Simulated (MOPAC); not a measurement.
**CH5NOSSi (SMILES O=C(S)N[SiH3]): PM6-DH2X (COSMO ε = 3, solvent radius 2 angstrom, surface segments 32)**

What is the vertical ionisation energy of CH5NOSSi at PM6-DH2X (COSMO ε = 3, solvent radius 2 angstrom, surface segments 32)? 

Program for the calculation: MOPAC 23.2.5.

5 further runs of the same task are left out: 1 that didn't finish, 4 set aside as unsound or not needed.

## (1) Starting point

CH5NOSSi has 10 atoms, charge 0, and is taken as a singlet. As SMILES, `O=C(S)N[SiH3]`. The coordinates come from a GFN2-xTB relaxation. This is one conformer, not always the lowest.

Bond lengths: O1–C2 1.201 Å, C2–S3 1.798 Å, C2–N4 1.338 Å, N4–Si5 1.765 Å, S3–H6 1.335 Å, N4–H7 1.007 Å, Si5–H8 1.456 Å, Si5–H9 1.464 Å, Si5–H10 1.456 Å. Some angles: O1–C2–S3 120.0°, O1–C2–N4 123.0°, S3–C2–N4 117.0°, C2–N4–Si5 115.1°, C2–S3–H6 97.6°, C2–N4–H7 119.8°, Si5–N4–H7 125.1°, N4–Si5–H8 108.0°, N4–Si5–H9 100.1°, N4–Si5–H10 108.0°.

## (2) The energy at PM6-DH2X (COSMO ε = 3, solvent radius 2 angstrom, surface segments 32)

mol.mop reads:

```
PM6-DH2X RSOLV=2.0 EPS=3 1SCF NSPA=32 SINGLET THREADS=1 AUX(PRECISION=6)
CH5NOSSi energy

O      0.205520    -1.852610     0.070500
C      0.290250    -0.847750     0.722300
S      0.782140    -0.934050     2.449270
N      0.030750     0.366750     0.224470
Si    -0.456930     0.390650    -1.471840
H      0.731900     0.374120     2.712540
H      0.119520     1.178680     0.812670
H      0.649670    -0.125310    -2.264970
H     -0.665690     1.827140    -1.658290
H     -1.687140    -0.377620    -1.596660
```

Started as:

```sh
$ mopac mol.mop
```

mol.out (excerpt; [...] marks lines left out):

```text
MOPAC v23.2.5
PM6-DH2X CALCULATION RESULTS
[...]
           Empirical Formula: C H5 N O S Si  =    10 atoms
      MOLECULAR POINT GROUP   :   Cs
[...]
          *                 WARNING                   *
          *                                           *
[...]
          *              END OF WARNING               *
          *                                           *
[...]
     SCF FIELD WAS ACHIEVED
[...]
          FINAL HEAT OF FORMATION =        -51.56483 KCAL/MOL =    -215.74726 KJ/MOL
          VAN DER WAALS AREA      =        143.59 SQUARE ANGSTROMS
          DIELECTRIC ENERGY       =         -0.38301 EV
          COSMO AREA              =        143.59 SQUARE ANGSTROMS
          COSMO VOLUME            =        135.88 CUBIC ANGSTROMS
          IONIZATION POTENTIAL    =         10.071430 EV
          HOMO LUMO ENERGIES (EV) =        -10.071 -0.814
          NO. OF FILLED LEVELS    =         15
          MOLECULAR WEIGHT        =        107.2021         POINT GROUP:  Cs
[...]
                             CARTESIAN COORDINATES
   1    O        0.205520000    -1.852610000     0.070500000
   2    C        0.290250000    -0.847750000     0.722300000
   3    S        0.782140000    -0.934050000     2.449270000
   4    N        0.030750000     0.366750000     0.224470000
   5   Si       -0.456930000     0.390650000    -1.471840000
   6    H        0.731900000     0.374120000     2.712540000
   7    H        0.119520000     1.178680000     0.812670000
   8    H        0.649670000    -0.125310000    -2.264970000
   9    H       -0.665690000     1.827140000    -1.658290000
  10    H       -1.687140000    -0.377620000    -1.596660000
           Empirical Formula: C H5 N O S Si  =    10 atoms
[...]
              NET ATOMIC CHARGES AND DIPOLE CONTRIBUTIONS
  ATOM NO.   TYPE          CHARGE      No. of ELECS.   s-Pop       p-Pop       d-Pop
    1          O          -0.524580        6.5246     1.83934     4.68524
    2          C           0.589045        3.4110     1.07262     2.33834
    3          S          -0.327438        6.3274     1.92766     4.25312     0.14667
    4          N          -0.590005        5.5900     1.51649     4.07351
    5         Si           0.342842        3.6572     1.17983     1.77198     0.70534
    6          H           0.239595        0.7604     0.76040
    7          H           0.295800        0.7042     0.70420
    8          H          -0.011086        1.0111     1.01109
    9          H          -0.003930        1.0039     1.00393
   10          H          -0.010243        1.0102     1.01024
 DIPOLE           X         Y         Z       TOTAL
 POINT-CHG.    -0.693     5.438    -0.539     5.509
 HYBRID         0.403    -0.658     1.197     1.424
 SUM           -0.290     4.780     0.657     4.834
[...]
 * JOB ENDED NORMALLY *
[...]
```

Run time: 0.04 s. Hardware: 1 thread of Arm Neoverse N1, shared host.

## (3) The doublet cation

ch5nossi.mop reads:

```
PM6-DH2X CHARGE=1 1SCF RSOLV=2.0 NSPA=32 UHF EPS=3 AUX(PRECISION=6) T=10M THREADS=1
CH5NOSSi, PM6-DH2X

O      0.205520    -1.852610     0.070500
C      0.290250    -0.847750     0.722300
S      0.782140    -0.934050     2.449270
N      0.030750     0.366750     0.224470
Si    -0.456930     0.390650    -1.471840
H      0.731900     0.374120     2.712540
H      0.119520     1.178680     0.812670
H      0.649670    -0.125310    -2.264970
H     -0.665690     1.827140    -1.658290
H     -1.687140    -0.377620    -1.596660
```

Started as:

```sh
$ mopac ch5nossi.mop
```

ch5nossi.out (excerpt; [...] marks lines left out):

```text
MOPAC v23.2.5
PM6-DH2X CALCULATION RESULTS
[...]
           Empirical Formula: C H5 N O S Si  =    10 atoms
      MOLECULAR POINT GROUP   :   Cs
[...]
          *                 WARNING                   *
          *                                           *
[...]
          *              END OF WARNING               *
          *                                           *
[...]
     SCF FIELD WAS ACHIEVED
[...]
          FINAL HEAT OF FORMATION =        132.27985 KCAL/MOL =     553.45890 KJ/MOL
          VAN DER WAALS AREA      =        143.59 SQUARE ANGSTROMS
          DIELECTRIC ENERGY       =         -1.94593 EV
          COSMO AREA              =        143.59 SQUARE ANGSTROMS
          COSMO VOLUME            =        135.88 CUBIC ANGSTROMS
          IONIZATION POTENTIAL    =         12.503927 EV
          ALPHA SOMO LUMO (EV)    =        -12.542 -3.787
          BETA  SOMO LUMO (EV)    =        -12.504 -5.812
          NO. OF ALPHA ELECTRONS  =         15
          NO. OF BETA  ELECTRONS  =         14
          MOLECULAR WEIGHT        =        107.2021         POINT GROUP:  Cs
[...]
                             CARTESIAN COORDINATES
   1    O        0.205520000    -1.852610000     0.070500000
   2    C        0.290250000    -0.847750000     0.722300000
[...]
              NET ATOMIC CHARGES AND DIPOLE CONTRIBUTIONS
  ATOM NO.   TYPE          CHARGE      No. of ELECS.   s-Pop       p-Pop       d-Pop
    1          O          -0.404720        6.4047     1.84694     4.55778
    2          C           0.412374        3.5876     1.08915     2.49848
    3          S           0.599441        5.4006     1.89749     3.29829     0.20477
    4          N          -0.518172        5.5182     1.51681     4.00136
    5         Si           0.451415        3.5486     1.17198     1.72103     0.65557
    6          H           0.219469        0.7805     0.78053
    7          H           0.298445        0.7016     0.70156
    8          H          -0.022224        1.0222     1.02222
    9          H          -0.015287        1.0153     1.01529
   10          H          -0.020740        1.0207     1.02074
 DIPOLE           X         Y         Z       TOTAL
 POINT-CHG.     1.618     3.442     6.986     7.955
 HYBRID         0.330    -0.635     0.888     1.141
 SUM            1.948     2.807     7.875     8.584
[...]
                    (S**2)  =    0.773609
[...]
 * JOB ENDED NORMALLY *
[...]
```

It took 0.06 s on 1 thread of Arm Neoverse N1, shared host.

## (4) Summary of results

Level: PM6-DH2X (COSMO ε = 3, solvent radius 2 angstrom, surface segments 32).

| quantity | value |
| --- | --- |
| singlet CH5NOSSi: dipole moment | 4.83 D |
| singlet CH5NOSSi: HOMO energy | -10.07 eV |
| singlet CH5NOSSi: LUMO energy | -0.81 eV |
| singlet CH5NOSSi: HOMO–LUMO gap | 9.26 eV |
| singlet CH5NOSSi: heat of formation | -51.6 kcal/mol |
| doublet cation: HOMO energy (over α and β) | -12.50 eV |
| doublet cation: LUMO energy (over α and β) | -5.81 eV |
| doublet cation: heat of formation | 132.3 kcal/mol |
| doublet cation: ⟨S²⟩ | 0.774 |
| vertical ionisation energy (to the doublet cation) | 7.972 eV |

In words: Removing an electron at fixed nuclei costs 7.97 eV (769 kJ/mol). The continuum is in equilibrium with both charges, so this lies below a true vertical value in solution, where the slow polarisation stays frozen.
